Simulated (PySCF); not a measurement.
# C₃H₆ClGa: NMR shifts at several levels of theory

How much do the NMR shifts of C₃H₆ClGa (`[Cl][GaH][CH]1CC1`) depend on the level of theory, and what does each level cost?

Computed with PySCF 2.14.0, with density-fitted response routines of our own, on a single molecule in the gas phase. Atoms count from 0, in the outputs and in this text.

1 further run of the same task is left out (for a known fault of the program). Runs told in other sessions of the task aren't counted.

### Step 1. Starting geometry

11 atoms, charge 0, multiplicity 1; geometry from: GFN2-xTB. The atoms were then displaced at random by about 0.01 Å, so the start is not that level's minimum.

Bonds of the start (Å): Cl0–Ga1 2.11, Ga1–C2 2.04, C2–C3 1.49, C3–C4 1.49, C4–C2 1.51, Ga1–H5 1.59, C2–H6 1.07, C3–H7 1.10, C3–H8 1.06, C4–H9 1.07, C4–H10 1.07.

### Step 2. Optimising the geometry at PBE0-D3(BJ)/def2-SVP

Job settings and geometry (Å):

```
{"job": {"xc": "PBE0", "basis": "def2-SVP", "d3": "d3bj", "grid": 1, "shake": 0.01, "kind": "geom"}, "charge": 0, "multiplicity": 1}
Cl     3.012270    -0.661670    -0.179890
Ga     1.667230     0.729230     0.669960
C     -0.352810     0.517450     0.481940
C     -0.850680    -0.883790     0.449610
C     -0.857780    -0.084200    -0.805250
H      2.326430     1.946440     1.459360
H     -0.962000     1.262960     0.958270
H     -1.821880    -1.071010     0.920060
H     -0.187090    -1.708640     0.547060
H     -1.790080     0.293370    -1.183730
H     -0.145500    -0.365960    -1.548120
```

Run with:

```
$ OMP_NUM_THREADS=1 python probes_run.py task.json out
```

The driver reads the jobs from task.json and runs them one after another.

Output:

```text
step   0  E = -2501.98326627  max force = 0.048334
step   1  E = -2501.99071956  max force = 0.010758
step   2  E = -2501.99154443  max force = 0.004682
step   3  E = -2501.99208456  max force = 0.002656
step   4  E = -2501.99214844  max force = 0.001120
step   5  E = -2501.99216652  max force = 0.001066
step   6  E = -2501.99210903  max force = 0.002880
step   7  E = -2501.99209713  max force = 0.002658
step   8  E = -2501.99213333  max force = 0.001026
step   9  E = -2501.99212995  max force = 0.000684
step  10  E = -2501.99213662  max force = 0.000510
step  11  E = -2501.99213951  max force = 0.000158
step  12  E = -2501.99214190  max force = 0.000213
step  13  E = -2501.99214425  max force = 0.000247
step  14  E = -2501.99214752  max force = 0.000176
step  15  E = -2501.99214917  max force = 0.000102
step  16  E = -2501.99215030  max force = 0.000123
optimisation converged
```

Run time: 99 s. Hardware: 1 thread of Arm Neoverse V1, shared host; peak memory 0.51 GiB.

Step by step: (the energy doesn't fall at every step)

| step | energy from step 0 (eV) | largest force component (eV/Å) |
| --- | --- | --- |
| 0 | 0.0000 | 2.4854 |
| 1 | -0.2028 | 0.5532 |
| 2 | -0.2253 | 0.2408 |
| 3 | -0.2400 | 0.1366 |
| 4 | -0.2417 | 0.0576 |
| 5 | -0.2422 | 0.0548 |
| 6 | -0.2406 | 0.1481 |
| 7 | -0.2403 | 0.1367 |
| 8 | -0.2413 | 0.0528 |
| 9 | -0.2412 | 0.0352 |
| 10 | -0.2414 | 0.0262 |
| 11 | -0.2415 | 0.0081 |
| 12 | -0.2415 | 0.0110 |
| 13 | -0.2416 | 0.0127 |
| 14 | -0.2417 | 0.0091 |
| 15 | -0.2417 | 0.0052 |
| 16 | -0.2417 | 0.0063 |

Close pairs (by a distance rule), those that changed most:

```csv
bond,before (Å),after (Å),change (Å)
Ga1–C2,2.040,1.931,-0.109
Cl0–Ga1,2.113,2.171,+0.057
Ga1–H5,1.594,1.558,-0.035
C3–H8,1.063,1.094,+0.031
C2–C3,1.487,1.518,+0.031
C4–H10,1.067,1.094,+0.027
C2–H6,1.074,1.095,+0.021
C4–H9,1.075,1.094,+0.019
```

The final coordinates are the input of the step that follows.

```csv
at the end point,value
point group (found at 0.08 Å tolerance),Cs
"rotational constants (GHz, main isotopes)","3.865, 1.924, 1.427"
dipole moment (D),2.48
```

### Step 3. NMR shieldings: PBE0/6-31G*

Job settings and geometry (Å):

```
{"job": {"kind": "nmr", "xc": "PBE0", "basis": "6-31G*", "pop": true}, "charge": 0, "multiplicity": 1}
Cl     2.814369    -0.350574     0.321274
Ga     1.302370     1.055774     0.990850
C     -0.451212     0.487416     0.415422
C     -0.738417    -1.000263     0.319847
C     -0.586138    -0.208690    -0.927320
H      1.838795     2.270577     1.805687
H     -1.301873     1.112055     0.706945
H     -1.738931    -1.333600     0.609059
H      0.063268    -1.699192     0.577559
H     -1.479489     0.016670    -1.516350
H      0.318262    -0.367830    -1.522593
```

Level: GIAO PBE0/6-31G* NMR shielding, non-relativistic, gas phase.

Output:

```text
coarse grid: 44104 points
cycle   1  E = -2502.0816830561  dE =  3.932e-03  |g| = 6.149e-01  |ddm| = 3.134e+00
cycle   2  E = -2502.0297156373  dE =  5.197e-02  |g| = 8.385e-01  |ddm| = 1.415e+00
cycle   3  E = -2502.1549252158  dE = -1.252e-01  |g| = 2.437e-02  |ddm| = 8.155e-01
cycle   4  E = -2502.1550459186  dE = -1.207e-04  |g| = 1.103e-02  |ddm| = 4.817e-02
cycle   5  E = -2502.1550778506  dE = -3.193e-05  |g| = 3.665e-03  |ddm| = 1.941e-02
cycle   6  E = -2502.1550820256  dE = -4.175e-06  |g| = 8.834e-04  |ddm| = 5.532e-03
final grid: 90896 points
cycle   7  E = -2502.1550574422  dE =  1.002e-07  |g| = 1.200e-03  |ddm| = 2.543e-03
cycle   8  E = -2502.1550571299  dE =  3.123e-07  |g| = 1.686e-03  |ddm| = 2.828e-03
cycle   9  E = -2502.1550577745  dE = -6.447e-07  |g| = 5.622e-05  |ddm| = 1.605e-03
cycle  10  E = -2502.1550577754  dE = -8.749e-10  |g| = 1.118e-05  |ddm| = 8.546e-05
converged SCF energy = -2502.1550577754

GIAO shielding tensors (ppm)
atom      isotropic    diamagn.    paramagn.     s11        s22        s33       span
  0 Cl     914.234    1148.539    -234.305    650.834    955.537   1136.331    485.497
  1 Ga    1451.193    2643.166   -1191.973   1248.190   1424.061   1681.329    433.139
  2 C      186.122     243.307     -57.185    139.771    185.719    232.877     93.106
  3 C      189.304     251.234     -61.930    163.186    183.168    221.558     58.372
  4 C      189.334     250.614     -61.280    163.176    183.271    221.556     58.380
  5 H       24.992      27.266      -2.275     18.198     18.974     37.803     19.605
  6 H       31.861      28.813       3.048     24.320     28.224     43.039     18.718
  7 H       31.179      29.438       1.742     25.126     26.732     41.680     16.555
  8 H       31.020      30.351       0.669     23.868     30.518     38.674     14.807
  9 H       31.183      29.472       1.711     25.134     26.726     41.689     16.556
 10 H       31.048      30.406       0.642     23.941     30.509     38.692     14.751
```

Run time: 9.4 s. Hardware: 1 thread of Arm Neoverse V1, shared host; peak memory 0.57 GiB.

The references, computed at this level on geometries of the same kind, shield at (ppm): 1H TMS 31.96, 13C TMS 194.1, 71Ga GaH4- 1880, 35Cl HCl 930. Their shielding less the atom's gives the shift. The references are single molecules in the gas phase. Shifts against hydride references such as AlH4− lie on their own scale. Atoms listed in one row are averaged.

```csv
atoms,environment,σ (ppm),δ (ppm)
C2,three-membered-ring carbon,186.1,8.0
"C3, C4",three-membered-ring carbon,189.3,4.8
H5,"hydrogen on a Ga bonded to C, Cl",24.99,6.97
"H8, H10",hydrogen on a three-membered-ring carbon,31.03,0.93
"H7, H9",hydrogen on a three-membered-ring carbon,31.18,0.78
H6,hydrogen on a three-membered-ring carbon,31.86,0.10
Cl0,chlorine bonded to Ga,914,16
Ga1,"Ga bonded to C, Cl, H",1451,429
```

Charges from the same density, by scheme (e):

```csv
atoms,Mulliken,IAO,Hirshfeld,ESP fit
Cl0,-0.22,-0.35,-0.24,-0.30
Ga1,0.11,0.67,0.42,0.51
C2,-0.24,-0.44,-0.16,-0.18
"C3, C4",-0.36,-0.26,-0.07,-0.28
```

Mayer bond orders: Cl0–Ga1 1.09, Ga1–C2 1.05, C2–C3 0.92, C3–C4 0.97, C4–C2 0.92.

Ring of atoms C2, C3, C4: NICS(0) -43.9, NICS(1) -8.8, NICS(1)zz -26.1 ppm (means of both faces). The ring holds saturated atoms, so no π current runs round it: these values come from its σ bonds, any local π bonds and neighbouring rings, and say nothing of aromaticity.

In rings of three or four atoms NICS is ruled by the nearby σ bonds, so it says little on aromaticity.

### Step 4. Nuclear shieldings: PBE0/def2-SVP

The job, as its differences from that of step 3:

```diff
@@ -1,2 +1,2 @@
-{"job": {"kind": "nmr", "xc": "PBE0", "basis": "6-31G*", "pop": true}, "charge": 0, "multiplicity": 1}
+{"job": {"kind": "nmr", "xc": "PBE0", "basis": "def2-SVP", "pop": true}, "charge": 0, "multiplicity": 1}
 Cl     2.814369    -0.350574     0.321274
```

With the program's defaults for keys left out, this is: GIAO PBE0/def2-SVP NMR shielding, non-relativistic, gas phase.

Output:

```text
coarse grid: 44104 points
cycle   1  E = -2501.9179490247  dE = -5.805e-02  |g| = 5.828e-01  |ddm| = 3.395e+00
cycle   2  E = -2501.8726916749  dE =  4.526e-02  |g| = 7.797e-01  |ddm| = 1.281e+00
cycle   3  E = -2501.9837516189  dE = -1.111e-01  |g| = 2.470e-02  |ddm| = 7.535e-01
cycle   4  E = -2501.9838812947  dE = -1.297e-04  |g| = 1.005e-02  |ddm| = 4.477e-02
cycle   5  E = -2501.9839048462  dE = -2.355e-05  |g| = 3.520e-03  |ddm| = 1.631e-02
cycle   6  E = -2501.9839083092  dE = -3.463e-06  |g| = 7.158e-04  |ddm| = 4.445e-03
final grid: 90896 points
cycle   7  E = -2501.9838755551  dE =  7.243e-09  |g| = 9.002e-04  |ddm| = 2.707e-03
cycle   8  E = -2501.9838754200  dE =  1.351e-07  |g| = 1.207e-03  |ddm| = 2.039e-03
cycle   9  E = -2501.9838757331  dE = -3.131e-07  |g| = 6.534e-05  |ddm| = 1.149e-03
cycle  10  E = -2501.9838757342  dE = -1.092e-09  |g| = 1.316e-05  |ddm| = 8.507e-05
cycle  11  E = -2501.9838757343  dE = -3.729e-11  |g| = 2.494e-06  |ddm| = 1.425e-05
converged SCF energy = -2501.9838757343

GIAO shielding tensors (ppm)
atom      isotropic    diamagn.    paramagn.     s11        s22        s33       span
  0 Cl     909.674    1148.090    -238.416    631.788    955.379   1141.855    510.068
  1 Ga    1380.554    2638.284   -1257.730   1180.976   1377.354   1583.334    402.358
  2 C      189.340     249.500     -60.160    141.935    191.207    234.878     92.943
  3 C      189.988     249.499     -59.512    162.268    185.304    222.392     60.124
  4 C      190.022     248.659     -58.637    162.268    185.414    222.384     60.116
  5 H       24.979      27.086      -2.108     18.688     18.981     37.266     18.578
  6 H       31.420      30.698       0.722     23.947     27.596     42.718     18.771
  7 H       30.716      29.767       0.949     24.480     26.171     41.497     17.017
  8 H       30.619      31.296      -0.677     23.254     30.130     38.473     15.219
  9 H       30.719      29.831       0.888     24.486     26.166     41.505     17.020
 10 H       30.650      31.365      -0.714     23.336     30.129     38.485     15.148
```

It took 10 s on 1 thread of Arm Neoverse V1, shared host; peak memory 0.61 GiB.

Key values: δ C2 4.4, C3 3.7, Cl0 59, Ga1 439, H5 6.36, H8 0.71 ppm (means over like atoms).

### Step 5. NMR shieldings: PBE0/def2-TZVP

The job, as its differences from that of step 4:

```diff
@@ -1,2 +1,2 @@
-{"job": {"kind": "nmr", "xc": "PBE0", "basis": "def2-SVP", "pop": true}, "charge": 0, "multiplicity": 1}
+{"job": {"kind": "nmr", "xc": "PBE0", "basis": "def2-TZVP", "pop": true}, "charge": 0, "multiplicity": 1}
 Cl     2.814369    -0.350574     0.321274
```

Method: GIAO PBE0/def2-TZVP NMR shielding, non-relativistic, gas phase.

Output:

```text
coarse grid: 44104 points
cycle   1  E = -2502.4215964168  dE =  3.721e-04  |g| = 8.256e-01  |ddm| = 2.502e+00
cycle   2  E = -2502.3384819294  dE =  8.311e-02  |g| = 1.167e+00  |ddm| = 1.182e+00
cycle   3  E = -2502.5117319874  dE = -1.733e-01  |g| = 3.416e-02  |ddm| = 6.977e-01
cycle   4  E = -2502.5119254878  dE = -1.935e-04  |g| = 2.028e-02  |ddm| = 5.797e-02
cycle   5  E = -2502.5120279368  dE = -1.024e-04  |g| = 4.871e-03  |ddm| = 2.035e-02
cycle   6  E = -2502.5120329630  dE = -5.026e-06  |g| = 1.731e-03  |ddm| = 4.498e-03
final grid: 90896 points
cycle   7  E = -2502.5119383554  dE =  4.058e-07  |g| = 2.354e-03  |ddm| = 4.246e-03
cycle   8  E = -2502.5119371994  dE =  1.156e-06  |g| = 3.365e-03  |ddm| = 3.993e-03
cycle   9  E = -2502.5119395660  dE = -2.367e-06  |g| = 1.834e-04  |ddm| = 2.325e-03
cycle  10  E = -2502.5119395735  dE = -7.498e-09  |g| = 2.403e-05  |ddm| = 1.490e-04
cycle  11  E = -2502.5119395736  dE = -1.282e-10  |g| = 5.654e-06  |ddm| = 2.074e-05
converged SCF energy = -2502.5119395736

GIAO shielding tensors (ppm)
atom      isotropic    diamagn.    paramagn.     s11        s22        s33       span
  0 Cl     899.805    1148.421    -248.616    622.855    950.260   1126.301    503.446
  1 Ga    1267.060    2640.825   -1373.764   1005.110   1279.827   1516.244    511.135
  2 C      182.681     241.127     -58.446    134.320    182.307    231.415     97.095
  3 C      183.537     246.463     -62.926    155.795    176.714    218.102     62.307
  4 C      183.561     246.234     -62.673    155.780    176.827    218.075     62.295
  5 H       24.963      26.581      -1.618     18.961     18.987     36.942     17.981
  6 H       31.424      29.657       1.767     24.127     27.531     42.612     18.485
  7 H       30.746      29.657       1.089     24.599     26.111     41.528     16.930
  8 H       30.664      30.422       0.242     23.494     29.903     38.595     15.101
  9 H       30.749      29.764       0.985     24.603     26.106     41.538     16.936
 10 H       30.694      30.569       0.126     23.572     29.909     38.603     15.031
```

Wall time 24 s (1 thread of Arm Neoverse V1, shared host); peak memory 1.1 GiB.

Key values: δ C2 4.0, C3 3.1, Cl0 33, Ga1 479, H5 6.52, H8 0.80 ppm (means over like atoms).

(Part 1 of 2 ends here.)
